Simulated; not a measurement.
# Rubidium, diamond under LDA: structure, energy and stiffness

The plan for rubidium in the diamond structure: relax it, solve it on a dense k-mesh, switch on spin-orbit coupling, then scale the cell to 7 volumes from 88 to 112 % of the relaxed one and try a fit of the equation of state. The k-meshes are 6×6×6 for the relaxation; 9×9×9 for the dense run; 6×6×6 for spin-orbit coupling; 7×7×7 for the volumes.

This is Rb in the diamond structure; at room conditions it is bcc.

Method: DFT LDA (PW92), plane waves (420 eV) with PAW, scalar-relativistic; PAW files made under PBE, frozen cores solved again for the functional.

### 1 The structure to begin with

Symmetry: Fd-3m, No. 227, cubic system. Conventional cell: a = 9.798 Å, b = 9.798 Å, c = 9.798 Å, α = 90.00°, β = 90.00°, γ = 90.00°. Around Rb (site symmetry -43m) lie 4 Rb at 4.24 Å.

As a file:

```
Rb
1.0
     0.00000    4.89919    4.89919
     4.89919    0.00000    4.89919
     4.89919    4.89919    0.00000
Rb
2
Direct
  0.12500 0.12500 0.12500
  0.87500 0.87500 0.87500
```

### 2 Relaxing cell and atoms

File input.yaml:

```yaml
crystal:
  lattice:
    - [0.0, 4.8991917204, 4.8991917204]
    - [4.8991917204, 0.0, 4.8991917204]
    - [4.8991917204, 4.8991917204, 0.0]
  atoms:
    - { symbol: Rb, position: [0.125, 0.125, 0.125] }
    - { symbol: Rb, position: [0.875, 0.875, 0.875] }
hamiltonian:
  xc: lda
  pseudopotentials:
    kind: paw
    paw:
      Rb: "pseudopotentials/Rb.paw"
basis:
  ecutwfc: 420
  fft_grid_basis: typed
kpoints:
  mp_grid: { grid: [6, 6, 6], shift: [0, 0, 0] }
magnetization:
  spin_polarized: false
scf:
  occupations: { method: fermi_dirac, width: 0.1 }
relax:
  max_steps: 60
  f_tol: 0.01
  cell: {}
```

Output, cut to the lines that bear on the results:

```text
Warning: <dir> the record states the generating functional pbe (its physics header spells it `PBE`), which answers neither for hamiltonian.xc's functional nor for the lda family's — results may be inconsistent (PPs are generated against a specific XC)
Warning: RAYON_NUM_THREADS=2 ignored (pool sized by the plan → 2); use --threads N
[...]
Pseudopotentials: kind: paw
Pseudopotential: Rb, paw, valence charge 9, recommended cutoff 420 eV (normal), <dir>
Functional definition: SPW92
[...]
Crystal: 2 atoms, lattice volume = 235.182 Å³
Basis set: ecut = 420 eV, 4645 PW (Γ)
Bands: 13, of which v1, the nominal top of the filled ones, is band 9 counted from 1 (8 counted from 0)
Symmetry: 48 space group operations
Space group: Fd-3m (ITA 227), of the structure as read, at distance tolerance 6.2e-5 Å
k-points: 16 of 216
[...]
SCF iter   1: F=—  HF=-6340.980299 eV  |F-HF|=—  |Δ(HF+E_count)|=         —  Δρ=2.27e-3  dr2=4.93e-3  ethr=1.77e-3  ⟨swp⟩=7.2  Hψ=1354  notcnv=0
[...]
relax step   1: F+E_penalty+E_count = -6340.97986441 eV  Δ(F+E_penalty+E_count) = +0.000e0 eV  max|allowed force component| = 2.313e-17 eV/Å  Δτ_max = 0.0000 Å  P = +0.018 GPa  Ω = 235.182 Å³  (7 SCF iters, dr2 threshold 1.00e-7 eV, accepted)
[...]
relax step   2: F+E_penalty+E_count = -6340.97986442 eV  Δ(F+E_penalty+E_count) = -6.333e-9 eV  max|allowed force component| = 9.252e-18 eV/Å  Δτ_max = 0.0000 Å  P = +0.018 GPa  Ω = 235.182 Å³  stress off target by 1.76e-2 GPa  SCF on the basis re-selected at this cell (its energy is not [...]
SCF converged after 7 iterations
Free energy (F): -6340.979864 eV
[...]
E sigma→0 (E₀):  -6340.955333 eV
Entropy (-TS):   -0.049063 eV (-24.531 meV/atom)
Fermi energy:    0.900255 eV
[...]
--- Forces (eV/Å), atoms counted from 1 ---
  atom   1  Rb     0.00000000     0.00000000    -0.00000000
  atom   2  Rb     0.00000000    -0.00000000     0.00000000
[...]
--- Stress (GPa, compression-positive) ---
        0.017568      -0.000000      -0.000000
       -0.000000       0.017568      -0.000000
        0.000000       0.000000       0.017568
  P = ⅓ Tr σ = 0.0176 GPa (0.176 kbar)
--- Relaxed structure (1 steps of the walk, 1 accepted, 1 SCFs on fresh bases) ---
  F+E_penalty+E_count = -6340.97986442 eV   max|allowed force component| = 9.252e-18 eV/Å   (the final SCF, on the basis selected at the relaxed cell)
  cell:  # Å, volume = 235.1816 Å³
    - [0.0, 4.8991917204, 4.8991917204]
    - [4.8991917204, 0.0, 4.8991917204]
    - [4.8991917204, 4.8991917204, 0.0]
  atoms:
    - { symbol: Rb, position: [0.125, 0.125, 0.125] }
    - { symbol: Rb, position: [0.8750000000000001, 0.8750000000000001, 0.8750000000000001] }
```

Run time: 1.9 s. Hardware: 2 threads of Intel Xeon Platinum 8559C (Emerald Rapids), shared host; peak memory 0.51 GiB.

Step by step:

```tsv
step	energy change (meV/atom)	largest force (eV/Å)	pressure (GPa)	volume (Å³/atom)
1	0.00	0.0000	0.02	117.591
2	0.00	0.0000	0.02	117.591
```

Steps that repeat a cell are solved on a basis chosen anew, so their changes of energy are no gain of the relaxation.

Changes in the cell that was computed:

|  | before | after | change |
| --- | --- | --- | --- |
| a (Å) | 6.929 | 6.929 | +0.0 % |
| b (Å) | 6.929 | 6.929 | +0.0 % |
| c (Å) | 6.929 | 6.929 | +0.0 % |
| volume (Å³/atom) | 117.591 | 117.591 | +0.0 % |
| shortest distance (Å) | 4.243 | 4.243 | +0.0 % |
| space group (spins left aside) | Fd-3m | Fd-3m | same |

### 3 Single point on a dense mesh

Changes to input.yaml since step 2:

```diff
@@ -18,3 +18,3 @@
 kpoints:
-  mp_grid: { grid: [6, 6, 6], shift: [0, 0, 0] }
+  mp_grid: { grid: [9, 9, 9], shift: [0, 0, 0] }
 magnetization:
@@ -23,5 +23,6 @@
   occupations: { method: fermi_dirac, width: 0.1 }
-relax:
-  max_steps: 60
-  f_tol: 0.01
-  cell: {}
+output:
+  write_density: true
+  write_potential: true
+  elf: true
+  volumetric_format: npy
```

Output, cut to the lines that bear on the results:

```text
Warning: <dir> the record states the generating functional pbe (its physics header spells it `PBE`), which answers neither for hamiltonian.xc's functional nor for the lda family's — results may be inconsistent (PPs are generated against a specific XC)
Warning: RAYON_NUM_THREADS=2 ignored (pool sized by the plan → 2); use --threads N
[...]
[... 3 set-up lines as earlier in the session ...]
[...]
Crystal: 2 atoms, lattice volume = 235.182 Å³
Basis set: ecut = 420 eV, 4645 PW (Γ)
Bands: 13, of which v1, the nominal top of the filled ones, is band 9 counted from 1 (8 counted from 0)
[... 2 set-up lines as earlier in the session ...]
k-points: 35 of 729
[...]
SCF iter   1: F=—  HF=-6340.981190 eV  |F-HF|=—  |Δ(HF+E_count)|=         —  Δρ=2.27e-3  dr2=4.93e-3  ethr=1.77e-3  ⟨swp⟩=7.3  Hψ=2984  notcnv=0
[...]
SCF iter   7: F=-6340.980757 eV  HF=-6340.980757 eV  |F-HF|=6.19e-8  |Δ(HF+E_count)|=   6.60e-7  Δρ=4.16e-6  dr2=6.55e-8  ethr=5.56e-10  ⟨swp⟩=3.3  Hψ=2030  notcnv=0
[...]
SCF converged after 7 iterations
Free energy (F): -6340.980757 eV
[...]
E sigma→0 (E₀):  -6340.956828 eV
Entropy (-TS):   -0.047859 eV (-23.929 meV/atom)
Fermi energy:    0.892129 eV
[...]
--- Band table (eV; the first three rows and the last of 35) ---
  k-point 0: bands = ["-28.3664", "-28.3399", "-12.5026", "-12.5026", "-12.5026", "-12.3707", "-12.3707", "-12.3707", "-0.8318", "3.0009", "3.0009", "3.0009", "3.0897"]
[...]
```

Run time: 2.2 s. Hardware: 2 threads of Intel Xeon Platinum 8559C (Emerald Rapids), shared host; peak memory 0.56 GiB.

The maps below are laid out on this run's own conventional cell (a, b, c = 9.798, 9.798, 9.798 Å).

Density in a lattice plane of the grid's cell (edges 9.80 and 9.80 Å, at 0.125 of the third edge), which holds Rb.

Ten even steps from '0' (0.00 e/Å³) to '9' (2.11 e/Å³):
```
000000000000000000000000
000000000000000000000000
000000000000000000000000
000000000000000000000000
000000000000000100000000
000000000000015651000000
000000000000049794000000
000000000000049895000000
000000000000015651000000
000000000000000000000000
000000000000000000000000
000000000000000000000000
000000000000000000000000
000000000000000000000000
000100000000000000000000
015651000000000000000000
049794000000000000000000
049895000000000000000000
015651000000000000000000
000000000000000000000000
```
Columns run along the first of these edges and rows up along the second, over one cell in 24 and 20 even steps from the bottom left corner. Atoms in the plane (fractional): Rb at (0.12, 0.12), Rb at (0.62, 0.62).

ELF in the same plane.

Values, 12 rows by 12 columns:
```
0.21 0.08 0.09 0.21 0.27 0.22 0.28 0.28 0.28 0.28 0.22 0.27
0.28 0.28 0.28 0.28 0.23 0.27 0.22 0.09 0.09 0.22 0.27 0.22
0.17 0.12 0.12 0.17 0.28 0.21 0.07 0.49 0.48 0.08 0.22 0.28
0.12 0.05 0.05 0.12 0.28 0.09 0.49 0.80 0.79 0.48 0.09 0.28
0.12 0.05 0.05 0.12 0.28 0.08 0.49 0.80 0.80 0.49 0.09 0.28
0.17 0.12 0.12 0.17 0.28 0.21 0.07 0.49 0.49 0.07 0.22 0.28
0.28 0.28 0.28 0.28 0.22 0.27 0.21 0.08 0.09 0.21 0.27 0.22
0.22 0.09 0.09 0.22 0.27 0.22 0.28 0.28 0.28 0.28 0.23 0.27
0.07 0.49 0.48 0.08 0.22 0.28 0.17 0.12 0.12 0.17 0.28 0.21
0.49 0.80 0.79 0.48 0.09 0.28 0.12 0.05 0.05 0.12 0.28 0.09
0.49 0.80 0.80 0.49 0.09 0.28 0.12 0.05 0.05 0.12 0.28 0.08
0.07 0.49 0.49 0.07 0.22 0.28 0.17 0.12 0.12 0.17 0.28 0.21
```
Columns run along the first of these edges and rows up along the second, over one cell in 12 and 12 even steps from the bottom left corner. Atoms in the plane (fractional): Rb at (0.12, 0.12), Rb at (0.62, 0.62).

Both are smooth fields of the valence electrons: close to the nuclei they are not physical.

### 4 Spin-orbit coupling switched on

Changes to input.yaml since step 3:

```diff
@@ -11,3 +11,3 @@
   pseudopotentials:
-    kind: paw
+    kind: paw_fr
     paw:
@@ -18,11 +18,7 @@
 kpoints:
-  mp_grid: { grid: [9, 9, 9], shift: [0, 0, 0] }
+  mp_grid: { grid: [6, 6, 6], shift: [0, 0, 0] }
 magnetization:
-  spin_polarized: false
+  noncollinear: true
+  spin_orbit: true
 scf:
   occupations: { method: fermi_dirac, width: 0.1 }
-output:
-  write_density: true
-  write_potential: true
-  elf: true
-  volumetric_format: npy
```

Output, cut to the lines that bear on the results:

```text
Warning: <dir> the record states the generating functional pbe (its physics header spells it `PBE`), which answers neither for hamiltonian.xc's functional nor for the lda family's — results may be inconsistent (PPs are generated against a specific XC)
Warning: RAYON_NUM_THREADS=2 ignored (pool sized by the plan → 2); use --threads N
[...]
Pseudopotentials: kind: paw_fr
Pseudopotential: Rb, paw_fr, valence charge 9, recommended cutoff 420 eV (normal), <dir>
[... 1 set-up line as earlier in the session ...]
[...]
non-collinear run that drives no moment, with spin-orbit: no starting moment large enough to seed its density (crystal.atoms[].spin), no starting occupations that ask for one, no magnetisation constraint and no magnetic field, so the semilocal B_xc is pinned to zero
Crystal: 2 atoms, lattice volume = 235.182 Å³
Basis set: ecut = 420 eV, 4645 PW (Γ)
Bands: 26, of which v1, the nominal top of the filled ones, is band 18 counted from 1 (17 counted from 0)
Symmetry: 48 space group operations + 48 with time reversal
Magnetic group: BNS 227.129 (UNI 1631), of the structure as read, at distance tolerance 6.2e-5 Å
k-points: 16 of 216
Projection manifold: j_resolved (fully-relativistic pseudo-atomic orbitals)
[...]
SCF iter   1: F=—  HF=-6341.983987 eV  |F-HF|=—  |Δ(HF+E_count)|=         —  Δρ=2.83e-3  dr2=3.06e-2  dr2_m=0.00e0 (ungated)  ethr=3.10e-3  |M|=0.00e0 ∫|m|=0.00e0 μB  |m|>n=0.0e0 m-floor=0.0e0 τ_xc=0.0e0  β_m=0.30  ⟨swp⟩=11.9  Hψ=1363  notcnv=0
[...]
spin=Noncollinear: Kerker preconditioning applied to the charge; magnetization (m_x, m_y, m_z) channels mix plain (no charge-response kernel on spin).
[...]
SCF iter   8: F=-6341.969568 eV  HF=-6341.969568 eV  |F-HF|=2.76e-8  |Δ(HF+E_count)|=   3.07e-7  Δρ=1.40e-6  dr2=9.22e-9  dr2_m=0.00e0 (ungated)  ethr=5.56e-10  |M|=0.00e0 ∫|m|=0.00e0 μB  |m|>n=0.0e0 m-floor=0.0e0 τ_xc=0.0e0  ⟨swp⟩=2.1  Hψ=389  notcnv=0
[...]
SCF converged after 8 iterations
Magnetization: |M| = 0.0000 μB,  M = (+0.0000, +0.0000, +0.0000) μB
Absolute magnetization: 0.0000 μB (∫|m|)
  site 0: m = (+0.0000, +0.0000, +0.0000) μB, |m| = 0.0000 μB  (R = 1.75 Å)
  site 1: m = (+0.0000, +0.0000, +0.0000) μB, |m| = 0.0000 μB  (R = 1.75 Å)
Free energy (F): -6341.969568 eV
[...]
E sigma→0 (E₀):  -6341.945033 eV
Entropy (-TS):   -0.049070 eV (-24.535 meV/atom)
Fermi energy:    0.899892 eV
[...]
```

It took 3.5 s on 2 threads of Intel Xeon Platinum 8559C (Emerald Rapids), shared host; peak memory 0.7 GiB.

Side by side:

```tsv
	scalar-relativistic	with spin-orbit coupling
k-mesh	9×9×9	6×6×6
gap on the mesh	none (levels filled in part)	none (levels filled in part)
```

The meshes differ, so small differences between the columns need not come from spin-orbit coupling.

### 5 The cell scaled to 88 % of its volume

File input.yaml:

```yaml
crystal:
  lattice:
    - [0.0, 4.6948168985, 4.6948168985]
    - [4.6948168985, 0.0, 4.6948168985]
    - [4.6948168985, 4.6948168985, 0.0]
  atoms:
    - { symbol: Rb, position: [0.125, 0.125, 0.125] }
    - { symbol: Rb, position: [0.875, 0.875, 0.875] }
hamiltonian:
  xc: lda
  pseudopotentials:
    kind: paw
    paw:
      Rb: "pseudopotentials/Rb.paw"
basis:
  ecutwfc: 420
  fft_grid_basis: typed
kpoints:
  mp_grid: { grid: [7, 7, 7], shift: [0, 0, 0] }
magnetization:
  spin_polarized: false
scf:
  occupations: { method: fermi_dirac, width: 0.1 }
  lower_state_search: "off"
output:
  stress: true
```

Output, cut to the lines that bear on the results:

```text
Warning: <dir> the record states the generating functional pbe (its physics header spells it `PBE`), which answers neither for hamiltonian.xc's functional nor for the lda family's — results may be inconsistent (PPs are generated against a specific XC)
Warning: RAYON_NUM_THREADS=2 ignored (pool sized by the plan → 2); use --threads N
[...]
[... 3 set-up lines as earlier in the session ...]
[...]
Crystal: 2 atoms, lattice volume = 206.960 Å³
Basis set: ecut = 420 eV, 4015 PW (Γ)
Bands: 13, of which v1, the nominal top of the filled ones, is band 9 counted from 1 (8 counted from 0)
[... 1 set-up line as earlier in the session ...]
Space group: Fd-3m (ITA 227), of the structure as read, at distance tolerance 5.9e-5 Å
k-points: 20 of 343
[...]
SCF iter   1: F=—  HF=-6340.961644 eV  |F-HF|=—  |Δ(HF+E_count)|=         —  Δρ=2.34e-3  dr2=5.79e-3  ethr=1.77e-3  ⟨swp⟩=7.0  Hψ=1675  notcnv=0
[...]
SCF iter   7: F=-6340.960705 eV  HF=-6340.960705 eV  |F-HF|=4.95e-10  |Δ(HF+E_count)|=   1.17e-7  Δρ=1.32e-6  dr2=5.14e-9  ethr=5.56e-10  ⟨swp⟩=5.0  Hψ=918  notcnv=0
[...]
SCF converged after 7 iterations
Free energy (F): -6340.960705 eV
[...]
E sigma→0 (E₀):  -6340.935021 eV
Entropy (-TS):   -0.051368 eV (-25.684 meV/atom)
Fermi energy:    1.350115 eV
[...]
--- Stress (GPa, compression-positive) ---
        0.222925      -0.000000      -0.000000
       -0.000000       0.222925       0.000000
        0.000000      -0.000000       0.222925
  P = ⅓ Tr σ = 0.2229 GPa (2.229 kbar)
```

Wall time 1.1 s (2 threads of Intel Xeon Platinum 8559C (Emerald Rapids), shared host); peak memory 0.52 GiB.

### 6 The cell scaled to 92 % of its volume

Changes to input.yaml since step 5:

```diff
@@ -2,5 +2,5 @@
   lattice:
-    - [0.0, 4.6948168985, 4.6948168985]
-    - [4.6948168985, 0.0, 4.6948168985]
-    - [4.6948168985, 4.6948168985, 0.0]
+    - [0.0, 4.7648991248, 4.7648991248]
+    - [4.7648991248, 0.0, 4.7648991248]
+    - [4.7648991248, 4.7648991248, 0.0]
   atoms:
```

Output, cut to the lines that bear on the results:

```text
Warning: <dir> the record states the generating functional pbe (its physics header spells it `PBE`), which answers neither for hamiltonian.xc's functional nor for the lda family's — results may be inconsistent (PPs are generated against a specific XC)
Warning: RAYON_NUM_THREADS=2 ignored (pool sized by the plan → 2); use --threads N
[...]
[... 3 set-up lines as earlier in the session ...]
[...]
Crystal: 2 atoms, lattice volume = 216.367 Å³
Basis set: ecut = 420 eV, 4279 PW (Γ)
Bands: 13, of which v1, the nominal top of the filled ones, is band 9 counted from 1 (8 counted from 0)
[... 1 set-up line as earlier in the session ...]
Space group: Fd-3m (ITA 227), of the structure as read, at distance tolerance 6.0e-5 Å
k-points: 20 of 343
[...]
SCF iter   1: F=—  HF=-6340.972044 eV  |F-HF|=—  |Δ(HF+E_count)|=         —  Δρ=2.31e-3  dr2=5.28e-3  ethr=1.77e-3  ⟨swp⟩=7.1  Hψ=1679  notcnv=0
[...]
SCF iter   8: F=-6340.971388 eV  HF=-6340.971388 eV  |F-HF|=2.23e-9  |Δ(HF+E_count)|=   1.14e-7  Δρ=8.32e-7  dr2=1.44e-9  ethr=5.56e-10  ⟨swp⟩=3.1  Hψ=1108  notcnv=0
[...]
SCF converged after 8 iterations
Free energy (F): -6340.971388 eV
[...]
E sigma→0 (E₀):  -6340.946147 eV
Entropy (-TS):   -0.050481 eV (-25.240 meV/atom)
Fermi energy:    1.185203 eV
[...]
--- Stress (GPa, compression-positive) ---
        0.143123       0.000000       0.000000
        0.000000       0.143123      -0.000000
       -0.000000       0.000000       0.143123
  P = ⅓ Tr σ = 0.1431 GPa (1.431 kbar)
```

Run time: 1.2 s. Hardware: 2 threads of Intel Xeon Platinum 8559C (Emerald Rapids), shared host; peak memory 0.52 GiB.

### 7 The cell scaled to 96 % of its volume

Changes to input.yaml since step 6:

```diff
@@ -2,5 +2,5 @@
   lattice:
-    - [0.0, 4.7648991248, 4.7648991248]
-    - [4.7648991248, 0.0, 4.7648991248]
-    - [4.7648991248, 4.7648991248, 0.0]
+    - [0.0, 4.8329783101, 4.8329783101]
+    - [4.8329783101, 0.0, 4.8329783101]
+    - [4.8329783101, 4.8329783101, 0.0]
   atoms:
```

Output, cut to the lines that bear on the results:

```text
Warning: <dir> the record states the generating functional pbe (its physics header spells it `PBE`), which answers neither for hamiltonian.xc's functional nor for the lda family's — results may be inconsistent (PPs are generated against a specific XC)
Warning: RAYON_NUM_THREADS=2 ignored (pool sized by the plan → 2); use --threads N
[...]
[... 3 set-up lines as earlier in the session ...]
[...]
Crystal: 2 atoms, lattice volume = 225.774 Å³
Basis set: ecut = 420 eV, 4477 PW (Γ)
Bands: 13, of which v1, the nominal top of the filled ones, is band 9 counted from 1 (8 counted from 0)
[... 1 set-up line as earlier in the session ...]
Space group: Fd-3m (ITA 227), of the structure as read, at distance tolerance 6.1e-5 Å
k-points: 20 of 343
[...]
SCF iter   1: F=—  HF=-6340.978254 eV  |F-HF|=—  |Δ(HF+E_count)|=         —  Δρ=2.29e-3  dr2=4.98e-3  ethr=1.77e-3  ⟨swp⟩=7.0  Hψ=1674  notcnv=0
[...]
SCF iter   7: F=-6340.977747 eV  HF=-6340.977747 eV  |F-HF|=5.26e-10  |Δ(HF+E_count)|=   1.13e-6  Δρ=6.68e-6  dr2=9.09e-8  ethr=5.56e-10  ⟨swp⟩=3.9  Hψ=1203  notcnv=0
[...]
SCF converged after 7 iterations
Free energy (F): -6340.977747 eV
[...]
E sigma→0 (E₀):  -6340.952892 eV
Entropy (-TS):   -0.049709 eV (-24.855 meV/atom)
Fermi energy:    1.033480 eV
[...]
--- Stress (GPa, compression-positive) ---
        0.075364       0.000000       0.000000
        0.000000       0.075364       0.000000
       -0.000000      -0.000000       0.075364
  P = ⅓ Tr σ = 0.0754 GPa (0.754 kbar)
```

Run time: 1.3 s. Hardware: 2 threads of Intel Xeon Platinum 8559C (Emerald Rapids), shared host; peak memory 0.52 GiB.

### 8 The cell scaled to 100 % of its volume

Changes to input.yaml since step 7:

```diff
@@ -2,5 +2,5 @@
   lattice:
-    - [0.0, 4.8329783101, 4.8329783101]
-    - [4.8329783101, 0.0, 4.8329783101]
-    - [4.8329783101, 4.8329783101, 0.0]
+    - [0.0, 4.8991917204, 4.8991917204]
+    - [4.8991917204, 0.0, 4.8991917204]
+    - [4.8991917204, 4.8991917204, 0.0]
   atoms:
@@ -26 +26,5 @@
   stress: true
+  write_density: true
+  write_potential: true
+  elf: true
+  volumetric_format: npy
```

Output, cut to the lines that bear on the results:

```text
Warning: <dir> the record states the generating functional pbe (its physics header spells it `PBE`), which answers neither for hamiltonian.xc's functional nor for the lda family's — results may be inconsistent (PPs are generated against a specific XC)
Warning: RAYON_NUM_THREADS=2 ignored (pool sized by the plan → 2); use --threads N
[...]
[... 3 set-up lines as earlier in the session ...]
[...]
Crystal: 2 atoms, lattice volume = 235.182 Å³
Basis set: ecut = 420 eV, 4645 PW (Γ)
Bands: 13, of which v1, the nominal top of the filled ones, is band 9 counted from 1 (8 counted from 0)
[... 2 set-up lines as earlier in the session ...]
k-points: 20 of 343
[...]
SCF iter   1: F=—  HF=-6340.980809 eV  |F-HF|=—  |Δ(HF+E_count)|=         —  Δρ=2.27e-3  dr2=4.93e-3  ethr=1.77e-3  ⟨swp⟩=7.1  Hψ=1712  notcnv=0
[...]
SCF iter   7: F=-6340.980435 eV  HF=-6340.980435 eV  |F-HF|=5.62e-8  |Δ(HF+E_count)|=   8.97e-7  Δρ=4.31e-6  dr2=8.54e-8  ethr=5.56e-10  ⟨swp⟩=9.3  Hψ=2304  notcnv=0
[...]
SCF converged after 7 iterations
Free energy (F): -6340.980435 eV
[...]
E sigma→0 (E₀):  -6340.955897 eV
Entropy (-TS):   -0.049076 eV (-24.538 meV/atom)
Fermi energy:    0.893759 eV
[...]
--- Stress (GPa, compression-positive) ---
        0.017797       0.000000      -0.000000
       -0.000000       0.017797      -0.000000
       -0.000000      -0.000000       0.017797
  P = ⅓ Tr σ = 0.0178 GPa (0.178 kbar)
--- Band table (eV; the first three rows and the last of 20) ---
  k-point 0: bands = ["-28.3663", "-28.3398", "-12.5024", "-12.5024", "-12.5024", "-12.3706", "-12.3706", "-12.3706", "-0.8318", "3.0009", "3.0009", "3.0009", "3.0897"]
[...]
```

Wall time 1.8 s (2 threads of Intel Xeon Platinum 8559C (Emerald Rapids), shared host); peak memory 0.54 GiB.

(Continued in part 2 of 2.)
